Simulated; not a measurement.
This script drives the program, Python API.

`bde.py`:
```python
import dft as az

params = {
    "basis": "def2-SVPD",
    "xc": "R2SCAN0",
}


def energy_of(molecule, charge=0, unpaired=0):
    calc = (
        molecule.calculation()
        .basis(gaussian=params["basis"])
        .functional(params["xc"])
        .accuracy("medium")
        .scf(lower_state_search="light")
    )
    if charge:
        calc = calc.charge(charge)
    if unpaired:
        calc = calc.spin("collinear", total=unpaired)
    return calc.run(threads=1, pin="off").report["free_energy_ev"]

def without(molecule, index):
    rest = az.Crystal.molecule()
    for i, site in enumerate(molecule.cartesian_sites):
        if i != index:
            rest = rest.atom(site.symbol, site.position_ang)
    return rest

geometry_ang = [
    ("F", [-1.8233, -1.9287, -1.0564]),
    ("Si", [-1.1929, -0.3869, -0.7107]),
    ("C", [0.3124, -0.6272, 0.3122]),
    ("Al", [1.2092, 1.1544, 0.7694]),
    ("Cl", [1.5326, -1.599, -0.602]),
    ("H", [-2.1619, 0.4427, 0.0365]),
    ("H", [-0.8092, 0.3063, -1.9567]),
    ("H", [0.1162, -1.1427, 1.2558]),
    ("H", [0.2774, 2.232, 1.6268]),
    ("H", [2.6224, 1.498, 0.3281]),
]
ch5alclfsi = az.Crystal.molecule()
for symbol, xyz in geometry_ang:
    ch5alclfsi = ch5alclfsi.atom(symbol, xyz)

whole = energy_of(ch5alclfsi, 0)
hydrogen = energy_of(az.Crystal.molecule().atom("H", (0, 0, 0)), 0, 1)
print(f"E(molecule) = {whole:.5f} eV, E(H) = {hydrogen:.5f} eV")
for index in [6, 7, 9]:
    radical = energy_of(without(ch5alclfsi, index), 0, 1)
    print(f"H{index}: homolysis {96.485332 * (radical + hydrogen - whole):.1f} kJ/mol")
    anion = energy_of(without(ch5alclfsi, index), -1)
    print(f"H{index}: loss of a proton {96.485332 * (anion - whole):.1f} kJ/mol")
```

It is started by `python bde.py`. Estimate its wall time and peak memory on 1 thread of Arm Neoverse V2, on a shared host.

It took about 2.3 min, with a peak of 0.62 GiB, for 8 runs of the engine.

```console
$ python bde.py
E(molecule) = -30817.68214 eV, E(H) = -13.58464 eV
H6: homolysis 394.7 kJ/mol
H6: loss of a proton 1594.2 kJ/mol
H7: homolysis 428.2 kJ/mol
H7: loss of a proton 1526.4 kJ/mol
H9: homolysis 348.2 kJ/mol
H9: loss of a proton 1548.3 kJ/mol
```

These settings explore the input space; basis and method may be short of convergence. The geometry is a force-field or estimated start, not a minimum of this method, and the basis set is short of its limit. All parts are taken at fixed geometry, without zero-point energy.
